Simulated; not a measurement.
# C₅H₆O₃: geometry and frequencies at several levels

Wanted for C₅H₆O₃: geometry and frequencies at several levels.

Program: an electronic-structure code. Level of theory: the levels named in each step. These are calculated values, not measurements.

## 1. The structure to begin with

Bond lengths: C1–C2 1.318 Å, C2–C3 1.501 Å, C3–C4 1.551 Å, C4–O5 1.411 Å, O5–C6 1.346 Å, C6–O7 1.185 Å, C3–O8 1.422 Å, C6–O8 1.341 Å, C1–H9 1.077 Å, C1–H10 1.076 Å, C2–H11 1.081 Å, C3–H12 1.095 Å, C4–H13 1.093 Å, C4–H14 1.094 Å. Angles (14 of 23 angles, heavy atoms first): C1–C2–C3 123.8°, C2–C3–C4 112.4°, C2–C3–O8 110.5°, C4–C3–O8 102.8°, C3–C4–O5 104.2°, C4–O5–C6 110.6°, O5–C6–O7 124.4°, O5–C6–O8 111.0°, O7–C6–O8 124.6°, C3–O8–C6 111.2°, C1–C2–H11 121.6°, C3–C2–H11 114.6°, C2–C1–H9 121.8°, C2–C1–H10 121.6°.

Coordinates:

```xyz
14

C    -3.1427   -0.3061   -0.0700
C    -1.8873   -0.3023    0.3328
C    -0.7397    0.1581   -0.5176
C    -0.0549    1.4280    0.0509
O     1.2429    0.9965    0.3986
C     1.4182   -0.2950    0.0621
O     2.4207   -0.9016    0.2360
O     0.3102   -0.8010   -0.4992
H    -3.4235    0.0182   -1.0580
H    -3.9405   -0.6317    0.5738
H    -1.6086   -0.6389    1.3215
H    -1.0596    0.2925   -1.5566
H     0.0200    2.2315   -0.6868
H    -0.5590    1.8010    0.9472
```

## 2. A rough first relaxation, PBE-D4/def2-SVP

This run stands in another session on the same molecule. It ended at:

```xyz
14

C    -3.1726   -0.3326   -0.0914
C    -1.9021   -0.2913    0.3409
C    -0.7457    0.1687   -0.4949
C    -0.0352    1.4366    0.0686
O     1.2814    1.0003    0.3910
C     1.4573   -0.3110    0.0432
O     2.4735   -0.9279    0.1894
O     0.3068   -0.8145   -0.4973
H    -3.4368   -0.0598   -1.1271
H    -3.9950   -0.6417    0.5712
H    -1.6523   -0.5742    1.3800
H    -1.0716    0.3202   -1.5456
H     0.0189    2.2557   -0.6780
H    -0.5302    1.8207    0.9845
```

## 3. Relaxation, PBE0-D4/def2-TZVP

Input file input.yaml:

```yaml
crystal:
  periodic: [false, false, false]
  atoms:
    - { symbol: C, position_ang: [-3.17259032, -0.33256901, -0.09137172] }
    - { symbol: C, position_ang: [-1.90213217, -0.29128016, 0.34087612] }
    - { symbol: C, position_ang: [-0.74574756, 0.16869703, -0.49488696] }
    - { symbol: C, position_ang: [-0.03519234, 1.43656274, 0.06860921] }
    - { symbol: O, position_ang: [1.28139945, 1.00031839, 0.39104189] }
    - { symbol: C, position_ang: [1.45728704, -0.31098708, 0.04323761] }
    - { symbol: O, position_ang: [2.47354806, -0.92785019, 0.18944699] }
    - { symbol: O, position_ang: [0.3067795, -0.81447752, -0.49734472] }
    - { symbol: H, position_ang: [-3.43678019, -0.05982426, -1.1270793] }
    - { symbol: H, position_ang: [-3.99498807, -0.64172985, 0.57122896] }
    - { symbol: H, position_ang: [-1.6522659, -0.57422084, 1.38002083] }
    - { symbol: H, position_ang: [-1.07161139, 0.32020657, -1.54559889] }
    - { symbol: H, position_ang: [0.01887999, 2.25567871, -0.67799201] }
    - { symbol: H, position_ang: [-0.5302461, 1.82066547, 0.98447199] }
basis:
  gaussian: { orbitals: def2-TZVP }
hamiltonian:
  xc: pbe0
  dispersion: d4
relax:
  f_tol: 0.004
  max_steps: 150
```

Run with:

```console
$ dft run input.yaml --threads 4 --pin off --max-ram 10240MiB --backend cpu --events-out ev --progress --plain --runs-dir out
```

Output, cut to the lines that bear on the results:

```text
Warning: RAYON_NUM_THREADS=4 ignored (pool sized by the plan → 4); use --threads N
[...]
Functional definition: PBE0
[...]
1617 factors; their error is unknown
[...]
mean field -11415.08608024 eV, -419.4966760254 hartree, gradient 3.4e-5 eV, S^2 0.000000; 0 other end points of the search recorded, 0 dependent functions left out
[...]
reference -11415.08611153 eV, -419.4966771754 hartree; 30, 30 occupied and 254, 254 virtual orbitals, 1617 factors
relax step   1: F+E_penalty+E_count = -11415.35354255 eV  Δ(F+E_penalty+E_count) = +0.000e0 eV  max|allowed force component| = 1.245e0 eV/Å  Δτ_max = 0.0000 Å  (31 SCF iters, accepted)
[...]
relax step   6: F+E_penalty+E_count = -11415.44109048 eV  Δ(F+E_penalty+E_count) = -3.763e-4 eV  max|allowed force component| = 1.378e-2 eV/Å  Δτ_max = 0.0127 Å  (33 SCF iters, accepted)
[...]
relax step  11: F+E_penalty+E_count = -11415.44325855 eV  Δ(F+E_penalty+E_count) = -9.113e-4 eV  max|allowed force component| = 1.373e-1 eV/Å  Δτ_max = 0.0298 Å  (34 SCF iters, accepted)
[...]
relax step  16: F+E_penalty+E_count = -11415.46103699 eV  Δ(F+E_penalty+E_count) = +7.678e-4 eV  max|allowed force component| = 1.711e-1 eV/Å  Δτ_max = 0.0609 Å  (34 SCF iters, rejected (line search))
[...]
relax step  21: F+E_penalty+E_count = -11415.46341905 eV  Δ(F+E_penalty+E_count) = -6.647e-6 eV  max|allowed force component| = 5.111e-3 eV/Å  Δτ_max = 0.0017 Å  (34 SCF iters, accepted)
[...]
reference -11415.19513195 eV, -419.5006836019 hartree; 30, 30 occupied and 254, 254 virtual orbitals, 1617 factors
Total energy: -11415.46345198 eV, -419.5105441814 hartree
Atom 0 at    -3.169009    -0.297370    -0.175931 Å, force     0.000677     0.000576     0.000105 eV/Å
Atom 1 at    -1.968498    -0.236424     0.378371 Å, force    -0.001671    -0.000902     0.000167 eV/Å
Atom 2 at    -0.738485     0.115768    -0.374688 Å, force     0.000679     0.002078    -0.000394 eV/Å
Atom 3 at    -0.046480     1.388984     0.110691 Å, force    -0.000884     0.000004     0.000096 eV/Å
Atom 4 at     1.333381     1.074511     0.013703 Å, force    -0.000480    -0.000981    -0.000381 eV/Å
Atom 5 at     1.483589    -0.265411    -0.048604 Å, force     0.000131     0.001744     0.000840 eV/Å
Atom 6 at     2.522807    -0.831504    -0.002390 Å, force    -0.000368    -0.000693    -0.000518 eV/Å
Atom 7 at     0.282477    -0.867152    -0.171679 Å, force     0.001451    -0.000843    -0.000336 eV/Å
Atom 8 at    -3.310586    -0.123728    -1.237986 Å, force    -0.000566    -0.000079     0.000068 eV/Å
Atom 9 at    -4.052657    -0.522605     0.408522 Å, force     0.000022     0.000319     0.000077 eV/Å
Atom 10 at    -1.833503    -0.422999     1.441144 Å, force     0.000359    -0.000049    -0.000298 eV/Å
Atom 11 at    -0.950237     0.166405    -1.447755 Å, force     0.000614    -0.001008     0.000297 eV/Å
Atom 12 at    -0.263563     2.255990    -0.511346 Å, force     0.000240    -0.000404     0.000382 eV/Å
Atom 13 at    -0.292896     1.614724     1.152608 Å, force    -0.000203     0.000237    -0.000106 eV/Å
Dipole moment:    -1.044076     0.501155    -0.033709 e Å
```

Wall time 1.7 min (4 threads of AMD EPYC 7R13 (Zen 3), shared host); peak memory 1 GiB.

Relaxation path:

```csv
step,E - E(step 1) (eV),largest force component (eV/Å)
1,0.0000,1.2446
2,-0.0793,0.3258
3,-0.0863,0.1000
4,-0.0869,0.0704
5,-0.0872,0.0626
6,-0.0875,0.0138
7,-0.0875,0.0571
8,-0.0877,0.0123
9,-0.0880,0.0373
10,-0.0888,0.0908
11,-0.0897,0.1373
12,-0.0912,0.3855
13,-0.0841,0.2114
14,-0.0990,0.2188
15,-0.1083,0.1233
16,-0.1075,0.1711
17,-0.1095,0.0455
18,-0.1095,0.0628
19,-0.1098,0.0108
20,-0.1099,0.0055
21,-0.1099,0.0051
22,-0.1099,0.0021
```

Step 1 is the start. Steps 7, 13, 16, 18 were tried and not accepted.

Before: Bond lengths: C1–C2 1.343 Å, C2–C3 1.499 Å, C3–C4 1.559 Å, C4–O5 1.424 Å, O5–C6 1.368 Å, C6–O7 1.198 Å, C3–O8 1.440 Å, C6–O8 1.367 Å, C1–H9 1.103 Å, C1–H10 1.100 Å, C2–H11 1.106 Å, C3–H12 1.110 Å, C4–H13 1.110 Å, C4–H14 1.110 Å. Angles (14 of 23 angles, heavy atoms first): C1–C2–C3 124.0°, C2–C3–C4 113.6°, C2–C3–O8 110.8°, C4–C3–O8 102.9°, C3–C4–O5 104.7°, C4–O5–C6 110.8°, O5–C6–O7 124.9°, O5–C6–O8 110.2°, O7–C6–O8 124.9°, C3–O8–C6 111.3°, C1–C2–H11 120.6°, C3–C2–H11 115.4°, C2–C1–H9 121.4°, C2–C1–H10 121.5°.

After: Bond lengths: C1–C2 1.324 Å, C2–C3 1.485 Å, C3–C4 1.528 Å, C4–O5 1.419 Å, O5–C6 1.350 Å, C6–O7 1.184 Å, C3–O8 1.432 Å, C6–O8 1.349 Å, C1–H9 1.085 Å, C1–H10 1.083 Å, C2–H11 1.087 Å, C3–H12 1.095 Å, C4–H13 1.089 Å, C4–H14 1.094 Å. Angles (14 of 23 angles, heavy atoms first): C1–C2–C3 123.4°, C2–C3–C4 114.3°, C2–C3–O8 110.9°, C4–C3–O8 101.8°, C3–C4–O5 103.5°, C4–O5–C6 109.4°, O5–C6–O7 124.8°, O5–C6–O8 110.4°, O7–C6–O8 124.9°, C3–O8–C6 110.0°, C1–C2–H11 120.9°, C3–C2–H11 115.7°, C2–C1–H9 121.4°, C2–C1–H10 121.6°.

(Continued in part 2 of 2.)
